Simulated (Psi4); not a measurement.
# PBE0/6-311+G(d,p) run of BNH3OF (SMILES NB(O)F)

Aim: the vertical ionisation energy of BNH3OF at PBE0/6-311+G**, from 2 runs. 

The calculation is run with Psi4 1.11.

1 further run of the same task is left out (set aside as unsound or not needed).

## Step 1: The system as given

The species is BNH3OF (7 atoms), meant as a singlet with charge 0. SMILES: `NB(O)F`. The coordinates come from a PBE0-D4/def2-TZVP relaxation. This is one conformer, not always the lowest.

Bond lengths: N1–B2 1.406 Å, B2–O3 1.363 Å, B2–F4 1.337 Å, N1–H5 1.004 Å, N1–H6 1.003 Å, O3–H7 0.957 Å. Angles: N1–B2–O3 125.7°, N1–B2–F4 118.3°, O3–B2–F4 116.0°, B2–N1–H5 121.1°, B2–N1–H6 124.7°, B2–O3–H7 114.6°, H5–N1–H6 114.2°.

## Step 2: The energy at PBE0/6-311+G(d,p)

Input file input.json:

```json
{
  "schema_name": "qcschema_input",
  "schema_version": 1,
  "molecule": {
    "schema_name": "qcschema_molecule",
    "schema_version": 2,
    "symbols": ["N", "B", "O", "F", "H", "H", "H"],
    "geometry": [-1.00495635, 1.42371966, -0.06066021, 0.07426624, -0.9556345, -0.5457529, 2.09060401, -1.97344099, 0.69352949, -0.93503649, -2.37765341, -2.37406293, -2.49519437, 2.04411675, -1.05767971, -0.39703146, 2.63484514, 1.26328191, 2.78299966, -0.92445402, 1.99498387],
    "molecular_charge": 0,
    "molecular_multiplicity": 1,
    "fix_symmetry": "c1",
    "fix_com": true,
    "fix_orientation": true
  },
  "driver": "energy",
  "model": {
    "method": "pbe0",
    "basis": "6-311+G**"
  },
  "keywords": {
    "puream": true,
    "e_convergence": 1e-09,
    "d_convergence": 1e-08,
    "scf_type": "pk",
    "dft_radial_points": 99,
    "dft_spherical_points": 590
  }
}
```

Launch:

```console
$ psi4 --qcschema input.json -n 1 --memory 2200MB
```

stdout:

```text
[...]
  Running in c1 symmetry.
[...]
  Nuclear repulsion =  114.658705495019618
[...]
  Multiplicity = 1
[...]
  Nalpha       = 16
  Nbeta        = 16
[...]
    Number of basis functions: 106
[...]
   @RKS iter   1:  -256.05664338327745   -3.83259e-01   9.66967e-03 ADIIS/DIIS
[...]
   @RKS iter  11:  -256.44335019396567   -2.16005e-12   3.85288e-09 DIIS
[...]
    Orbital Energies [Eh]
    ---------------------
    Doubly Occupied:
       1A    -24.749737     2A    -19.218850     3A    -14.380123
       4A     -6.847543     5A     -1.226374     6A     -1.062210
       7A     -0.902421     8A     -0.600715     9A     -0.558589
      10A     -0.534243    11A     -0.494707    12A     -0.464961
      13A     -0.417389    14A     -0.391927    15A     -0.374113
      16A     -0.301817
[...]
  @RKS Final Energy:  -256.44335019396567
   => Energetics <=
    Nuclear Repulsion Energy =            114.6587054950196176
    One-Electron Energy =                -580.3798314699588445
    Two-Electron Energy =                 232.7994849051798667
    DFT Exchange-Correlation Energy =     -23.5217091242062750
    Empirical Dispersion Energy =           0.0000000000000000
    VV10 Nonlocal Energy =                  0.0000000000000000
    Total Energy =                       -256.4433501939656708
[...]
 Multipole Moments:
 ------------------------------------------------------------------------------------
     Multipole            Electronic (a.u.)      Nuclear  (a.u.)        Total (a.u.)
 ------------------------------------------------------------------------------------
 L = 1.  Multiply by 2.5417464519 to convert [e a0] to [Debye]
 Dipole X            :         -1.5484212            1.5369142           -0.0115069
 Dipole Y            :         29.5090093          -28.2440356            1.2649737
 Dipole Z            :         17.5525741          -16.7711303            0.7814438
 Magnitude           :                                                    1.4869248
[...]
```

The result, in JSON:

```text
{
 "driver": "energy",
 "model": {
  "method": "pbe0",
  "basis": "6-311+G**"
 },
 "success": true,
 "return_result": -256.44335019396567,
 "properties": {
  "calcinfo_nbasis": 106,
  "calcinfo_nmo": 106,
  "calcinfo_nalpha": 16,
  "calcinfo_nbeta": 16,
  "calcinfo_natom": 7,
  "nuclear_repulsion_energy": 114.65870549501962,
  "return_energy": -256.44335019396567,
  "scf_one_electron_energy": -580.3798314699588,
  "scf_two_electron_energy": 232.79948490517987,
  "scf_xc_energy": -23.521709124206275,
  "scf_dipole_moment": [-0.011506928452474696, 1.2649737182842173, 0.7814437599537882],
  "scf_total_energy": -256.44335019396567,
  "scf_iterations": 11
 }
}
```

Wall time 20 s (1 thread of Intel Xeon Platinum 8375C at 2.90GHz (Ice Lake), shared host); peak memory 0.96 GiB.

## Step 3: The doublet cation: energy and gradient at UPBE0/6-311+G(d,p)

Input file bfh3no.xyz:

```xyz
7
BFH3NO
N     -0.531800     0.753400    -0.032100
B      0.039300    -0.505700    -0.288800
O      1.106300    -1.044300     0.367000
F     -0.494800    -1.258200    -1.256300
H     -1.320400     1.081700    -0.559700
H     -0.210100     1.394300     0.668500
H      1.472700    -0.489200     1.055700
```

Input file bfh3no_ase.py:

```python
import numpy as np
from ase.calculators.psi4 import Psi4
from ase.io import read

atoms = read('bfh3no.xyz')
calc = Psi4(atoms=atoms, method='pbe0', basis='6-311+G**', memory='2200MB', num_threads=1, charge=1, multiplicity=2, label='bfh3no', reference='uks')
calc.psi4.set_options({'puream': True, 'e_convergence': 1e-09, 'd_convergence': 1e-08, 'scf_type': 'pk', 'dft_radial_points': 99, 'dft_spherical_points': 590, 'maxiter': 100})
atoms.calc = calc

forces = atoms.get_forces()
print(f'energy: {atoms.get_potential_energy():.6f} eV')
print('forces / eV A^-1')
print(np.round(forces, 5))
```

Launch:

```console
$ python bfh3no_ase.py
```

bfh3no.dat:

```text
[...]
  Running in c1 symmetry.
[...]
  Nuclear repulsion =  114.658705407158465
[...]
  Multiplicity = 2
[...]
  Nalpha       = 16
  Nbeta        = 15
[...]
    Number of basis functions: 106
[...]
   @UKS iter   1:  -255.86357865774204   -1.90194e-01   6.84013e-03 DIIS/ADIIS
[...]
   @UKS iter  13:  -256.04725517163598   -1.19371e-12   5.07243e-09 DIIS
[...]
   @S^2 Observed:                7.612903243E-01
[...]
    Orbital Energies [Eh]
    ---------------------
    Alpha Occupied:
       1A    -24.986255     2A    -19.502075     3A    -14.777292
       4A     -7.128262     5A     -1.460416     6A     -1.336399
       7A     -1.273652     8A     -0.886076     9A     -0.878199
      10A     -0.844864    11A     -0.744269    12A     -0.742346
      13A     -0.670890    14A     -0.662070    15A     -0.651224
      16A     -0.635933
    Alpha Virtual:
      17A     -0.215147    18A     -0.183395    19A     -0.155994
      20A     -0.136710    21A     -0.108380    22A     -0.108109
      23A     -0.074301    24A     -0.054897    25A     -0.038982
[...]
  @UKS Final Energy:  -256.04725517163598
   => Energetics <=
    Nuclear Repulsion Energy =            114.6587054071584646
    One-Electron Energy =                -571.3427175678834828
    Two-Electron Energy =                 223.8940348886904133
    DFT Exchange-Correlation Energy =     -23.2572778996013625
    Empirical Dispersion Energy =           0.0000000000000000
    VV10 Nonlocal Energy =                  0.0000000000000000
    Total Energy =                       -256.0472551716359817
[...]
 Multipole Moments:
 ------------------------------------------------------------------------------------
     Multipole            Electronic (a.u.)      Nuclear  (a.u.)        Total (a.u.)
 ------------------------------------------------------------------------------------
 L = 1.  Multiply by 2.5417464519 to convert [e a0] to [Debye]
 Dipole X            :         -0.6832961            0.3641782           -0.3191179
 Dipole Y            :         -1.3378173            4.0138763            2.6760590
 Dipole Z            :         -1.4736406            2.8517547            1.3781141
 Magnitude           :                                                    3.0269335
[...]
  -Total Gradient:
     Atom            X                  Y                   Z
    ------   -----------------  -----------------  -----------------
       1        0.010015324874    -0.028990455564    -0.008846597085
       2       -0.030661134870     0.092626111693     0.029412411312
       3        0.023586625232    -0.021238555301     0.008654281827
       4       -0.003361659547    -0.023312764042    -0.017691850270
       5        0.015567855362    -0.006056006400     0.010697247580
       6       -0.005050384073    -0.012782389899    -0.012687388887
       7       -0.010090527178    -0.000268403038    -0.009546353910
[...]
```

Standard output:

```text
energy: -6967.400701 eV
forces / eV A^-1
[[-0.51501  1.49075  0.45491]
 [ 1.57666 -4.76303 -1.51245]
 [-1.21287  1.09213 -0.44502]
 [ 0.17286  1.19879  0.90975]
 [-0.80053  0.31141 -0.55007]
 [ 0.2597   0.6573   0.65241]
 [ 0.51888  0.0138   0.49089]]
```

It took 43 s on 1 thread of Intel Xeon Platinum 8375C at 2.90GHz (Ice Lake), shared host; peak memory 0.98 GiB.

## Step 4: Results

At PBE0/6-311+G**:

```
                                          quantity          value
                      singlet BNH3OF: total energy  -256.44335 Eh
                     singlet BNH3OF: dipole moment         3.78 D
                       singlet BNH3OF: HOMO energy       -8.21 eV
                       singlet BNH3OF: LUMO energy       -0.37 eV
                     singlet BNH3OF: HOMO–LUMO gap        7.84 eV
                      doublet cation: total energy  -256.04726 Eh
doublet cation: HOMO energy (highest over α and β)      -16.45 eV
 doublet cation: LUMO energy (lowest over α and β)      -13.31 eV
                              doublet cation: ⟨S²⟩          0.761
          doublet cation: largest force on an atom     5.240 eV/Å
vertical ionisation energy (to the doublet cation)      10.778 eV
```

The vertical ionisation energy comes to 10.78 eV (249 kcal/mol). The negative HOMO energy of the first species, 8.21 eV, lies 2.57 eV below that difference.
